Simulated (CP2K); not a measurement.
**CH5FOSn (SMILES [CH3][SnH]([OH])[F]) at PBE/DZVP-MOLOPT-SR-GTH (core potential)**

Aim: the energy change on altering one bond length of CH5FOSn at PBE/DZVP-MOLOPT-SR-GTH (core potential), from 2 runs. 

The calculation is run with CP2K 2026.2.

## Step 1: The structure to begin with

CH5FOSn: 9 atoms, total charge 0, spin state singlet. As SMILES, `[CH3][SnH]([OH])[F]`. The shape is that of a PBE0-D4/def2-TZVP optimisation. This is one conformer, not always the lowest.

Bond lengths: C1–Sn2 2.120 Å, Sn2–O3 1.954 Å, Sn2–F4 1.928 Å, C1–H5 1.090 Å, C1–H6 1.090 Å, C1–H7 1.090 Å, Sn2–H8 1.697 Å, O3–H9 0.960 Å. Some angles: C1–Sn2–O3 112.2°, C1–Sn2–F4 104.4°, O3–Sn2–F4 104.6°, C1–Sn2–H8 121.5°, O3–Sn2–H8 105.6°, F4–Sn2–H8 107.3°, Sn2–C1–H5 109.8°, Sn2–C1–H6 110.0°, Sn2–C1–H7 108.7°, Sn2–O3–H9 113.8°.

## Step 2: A single-point energy at PBE/DZVP-MOLOPT-SR-GTH (core potential)

gas.inp

```
&GLOBAL
    PROJECT gas
    RUN_TYPE ENERGY
    PRINT_LEVEL MEDIUM
&END GLOBAL

&FORCE_EVAL
    METHOD Quickstep
    &DFT
        BASIS_SET_FILE_NAME BASIS_MOLOPT
        POTENTIAL_FILE_NAME GTH_POTENTIALS
        CHARGE 0
        MULTIPLICITY 1
        &QS
            METHOD GPW
            EPS_DEFAULT 1.0E-10
        &END QS
        &MGRID
            CUTOFF 400
            REL_CUTOFF 50
            NGRIDS 4
        &END MGRID
        &POISSON
            PERIODIC NONE
            POISSON_SOLVER MULTIPOLE
        &END POISSON
        &SCF
            SCF_GUESS ATOMIC
            EPS_SCF 1.0E-06
            MAX_SCF 100
            ADDED_MOS 3
            &DIAGONALIZATION
                ALGORITHM STANDARD
            &END DIAGONALIZATION
            &MIXING
                METHOD BROYDEN_MIXING
                ALPHA 0.3
                NBUFFER 8
            &END MIXING
        &END SCF
        &XC
            &XC_FUNCTIONAL PBE
            &END XC_FUNCTIONAL
        &END XC
        &PRINT
            &MOMENTS
                PERIODIC F
                REFERENCE COM
                MAX_MOMENT 1
            &END MOMENTS
            &MO ON
                ENERGIES T
                OCCUPATION_NUMBERS T
                NDIGITS 6
                &EACH
                    QS_SCF 0
                &END EACH
                ADD_LAST NUMERIC
            &END MO
            &HIRSHFELD OFF
            &END HIRSHFELD
        &END PRINT
    &END DFT
    &SUBSYS
        &CELL
            ABC [angstrom] 10.5 10.5 9.8
            PERIODIC NONE
        &END CELL
        &COORD
            C     -0.348000     1.320900    -0.172600
            Sn    -0.271200    -0.757400     0.237600
            O      1.527400    -1.346400     0.725000
            F     -0.613200    -1.596000    -1.464600
            H     -1.361700     1.603400    -0.455800
            H     -0.043600     1.885400     0.708500
            H      0.329800     1.539100    -0.997600
            H     -1.308700    -1.477000     1.371800
            H      2.177700    -1.218400     0.030600
        &END COORD
        &TOPOLOGY
            &CENTER_COORDINATES
            &END CENTER_COORDINATES
        &END TOPOLOGY
        &KIND C
            BASIS_SET DZVP-MOLOPT-SR-GTH-q4
            POTENTIAL GTH-PBE-q4
        &END KIND
        &KIND Sn
            BASIS_SET DZVP-MOLOPT-SR-GTH-q4
            POTENTIAL GTH-PBE-q4
        &END KIND
        &KIND O
            BASIS_SET DZVP-MOLOPT-SR-GTH-q6
            POTENTIAL GTH-PBE-q6
        &END KIND
        &KIND F
            BASIS_SET DZVP-MOLOPT-SR-GTH-q7
            POTENTIAL GTH-PBE-q7
        &END KIND
        &KIND H
            BASIS_SET DZVP-MOLOPT-SR-GTH-q1
            POTENTIAL GTH-PBE-q1
        &END KIND
    &END SUBSYS
&END FORCE_EVAL
```

Launch:

```sh
$ OMP_NUM_THREADS=1 cp2k.psmp -i gas.inp -o gas.out
```

The program printed, shortened:

```text
CP2K| version string:                                       CP2K version 2026.2
[...]
 GLOBAL| Method name                                                        CP2K
[...]
 GLOBAL| Run type                                                         ENERGY
[...]
 DFT| Spin restricted Kohn-Sham (RKS) calculation                            RKS
 DFT| Multiplicity                                                             1
[...]
 DFT| Charge                                                                   0
[...]
 FUNCTIONAL| PBE:
 QS| Method:                                                                 GPW
[...]
 QS| Density cutoff [a.u.]:                                                200.0
[...]
 QS| Relative density cutoff [a.u.]:                                        25.0
[...]
                             - Atoms:                                          9
[...]
                             - Spherical basis functions:                     77
[...]
 Number of electrons:                                                         26
[...]
     1 NoMix/Diag. 0.30E+00    1.4     0.86756903       -51.5570647190 -5.16E+01
[...]
    19 Broy./Diag. 0.30E+00    1.6     0.00000086       -52.4063385044 -1.32E-05
  *** SCF run converged in    19 steps ***
[...]
  Overlap energy of the core charge distribution:               0.00000181149840
  Self energy of the core charge distribution:               -133.68637565203099
  Core Hamiltonian energy:                                     38.29917981284010
  Hartree energy:                                              55.74064820556033
  Exchange-correlation energy:                                -12.75979268225813
  Total energy:                                               -52.40633850439028
[...]
                     Mulliken Population Analysis
 #  Atom  Element  Kind  Atomic population                           Net charge
       1     C        1          4.419602                             -0.419602
       2     Sn       2          2.927946                              1.072054
       3     O        3          6.571348                             -0.571348
       4     F        4          7.542141                             -0.542141
       5     H        5          0.917605                              0.082395
       6     H        5          0.917755                              0.082245
       7     H        5          0.916722                              0.083278
       8     H        5          0.922263                              0.077737
       9     H        5          0.864619                              0.135381
 # Total charge                             26.000000                  0.000000
[...]
  Dipole moment [Debye]
    X= -0.4622072E+00 Y=  0.2805952E+01 Z=  0.1040482E+01  Total=      3.0281359
 ENERGY| Total FORCE_EVAL ( QS ) energy [hartree]            -52.406338504390284
[...]
```

Run time: 31 s. Hardware: 1 thread of Arm Neoverse V1, shared host; peak memory 1.4 GiB.

## Step 3: The distorted shape at the same level

qs.inp

```
&GLOBAL
   PROJECT_NAME qs
   RUN_TYPE ENERGY
   PRINT_LEVEL MEDIUM
&END
&FORCE_EVAL
   METHOD Quickstep
   &DFT
      BASIS_SET_FILE_NAME BASIS_MOLOPT
      POTENTIAL_FILE_NAME GTH_POTENTIALS
      &QS
         METHOD GPW
         EPS_DEFAULT 1.0E-10
      &END
      &MGRID
         CUTOFF 400
         REL_CUTOFF 50
         NGRIDS 4
      &END
      &POISSON
         PERIODIC NONE
         POISSON_SOLVER MULTIPOLE
      &END
      &SCF
         SCF_GUESS ATOMIC
         EPS_SCF 1.0E-06
         MAX_SCF 150
         ADDED_MOS 10
         &DIAGONALIZATION
            ALGORITHM STANDARD
         &END
         &MIXING
            METHOD BROYDEN_MIXING
            ALPHA 0.3
            NBUFFER 8
         &END
      &END
      &XC
         &XC_FUNCTIONAL PBE
         &END
      &END
      &PRINT
         &MOMENTS
            PERIODIC F
            REFERENCE COM
            MAX_MOMENT 1
         &END
         &MO ON
            ENERGIES T
            OCCUPATION_NUMBERS T
            NDIGITS 6
            &EACH
               QS_SCF 0
            &END
            ADD_LAST NUMERIC
         &END
         &HIRSHFELD OFF
         &END
      &END
   &END
   &SUBSYS
      &CELL
         ABC 10.5 10.7 10.3
         PERIODIC NONE
      &END
      &COORD
         C     -0.245395     1.572492     0.338083
         Sn    -0.168595    -0.505808     0.748283
         O      1.630005    -1.094808     1.235683
         F     -0.613200    -1.596000    -1.464600
         H     -1.259095     1.854992     0.054883
         H      0.059005     2.136992     1.219183
         H      0.432405     1.790692    -0.486917
         H     -1.206095    -1.225408     1.882483
         H      2.280305    -0.966808     0.541283
      &END
      &TOPOLOGY
         &CENTER_COORDINATES
         &END
      &END
      &KIND C
         BASIS_SET DZVP-MOLOPT-SR-GTH-q4
         POTENTIAL GTH-PBE-q4
      &END
      &KIND Sn
         BASIS_SET DZVP-MOLOPT-SR-GTH-q4
         POTENTIAL GTH-PBE-q4
      &END
      &KIND O
         BASIS_SET DZVP-MOLOPT-SR-GTH-q6
         POTENTIAL GTH-PBE-q6
      &END
      &KIND F
         BASIS_SET DZVP-MOLOPT-SR-GTH-q7
         POTENTIAL GTH-PBE-q7
      &END
      &KIND H
         BASIS_SET DZVP-MOLOPT-SR-GTH-q1
         POTENTIAL GTH-PBE-q1
      &END
   &END
&END
```

Launch:

```sh
$ OMP_NUM_THREADS=1 cp2k.psmp -i qs.inp -o qs.out
```

The program printed, shortened:

```text
CP2K| version string:                                       CP2K version 2026.2
[...]
 GLOBAL| Method name                                                        CP2K
[...]
 GLOBAL| Run type                                                         ENERGY
[...]
 DFT| Spin restricted Kohn-Sham (RKS) calculation                            RKS
 DFT| Multiplicity                                                             1
[...]
 DFT| Charge                                                                   0
[...]
 FUNCTIONAL| PBE:
 QS| Method:                                                                 GPW
[...]
 QS| Density cutoff [a.u.]:                                                200.0
[...]
 QS| Relative density cutoff [a.u.]:                                        25.0
[...]
                             - Atoms:                                          9
[...]
                             - Spherical basis functions:                     77
[...]
 Number of electrons:                                                         26
[...]
     1 NoMix/Diag. 0.30E+00    1.6     0.86881161       -51.4774445521 -5.15E+01
[...]
    20 Broy./Diag. 0.30E+00    2.0     0.00000063       -52.3628961562 -6.67E-06
  *** SCF run converged in    20 steps ***
[...]
  Overlap energy of the core charge distribution:               0.00000170496897
  Self energy of the core charge distribution:               -133.68637565203099
  Core Hamiltonian energy:                                     37.96789884886767
  Hartree energy:                                              56.02322507077924
  Exchange-correlation energy:                                -12.66764612874592
  Total energy:                                               -52.36289615616102
[...]
  Dipole moment [Debye]
    X=  0.1791057E+00 Y=  0.4096897E+01 Z=  0.3223789E+01  Total=      5.2162690
 ENERGY| Total FORCE_EVAL ( QS ) energy [hartree]            -52.362896156161021
[...]
```

Wall time 39 s (1 thread of Arm Neoverse V1, shared host); peak memory 1.5 GiB.

## Step 4: Outcome

At PBE/DZVP-MOLOPT-SR-GTH (core potential):

```
                                                          quantity         value
                                         first shape: total energy  -52.40634 Eh
                                        first shape: dipole moment        3.03 D
                                          first shape: HOMO energy      -6.93 eV
                                          first shape: LUMO energy      -0.99 eV
                                        first shape: HOMO–LUMO gap       5.95 eV
                                     distorted shape: total energy  -52.36290 Eh
                                    distorted shape: dipole moment        5.22 D
                                      distorted shape: HOMO energy      -6.40 eV
                                      distorted shape: LUMO energy      -2.91 eV
                                    distorted shape: HOMO–LUMO gap       3.49 eV
energy change with the Sn2–F4 bond stretched from 1.928 to 2.507 Å      1.182 eV
```

In words: With the Sn2–F4 bond stretched from 1.928 to 2.507 Å the energy rises by 1.18 eV (114 kJ/mol). The first shape isn't relaxed at this level, so the change isn't measured from a minimum.
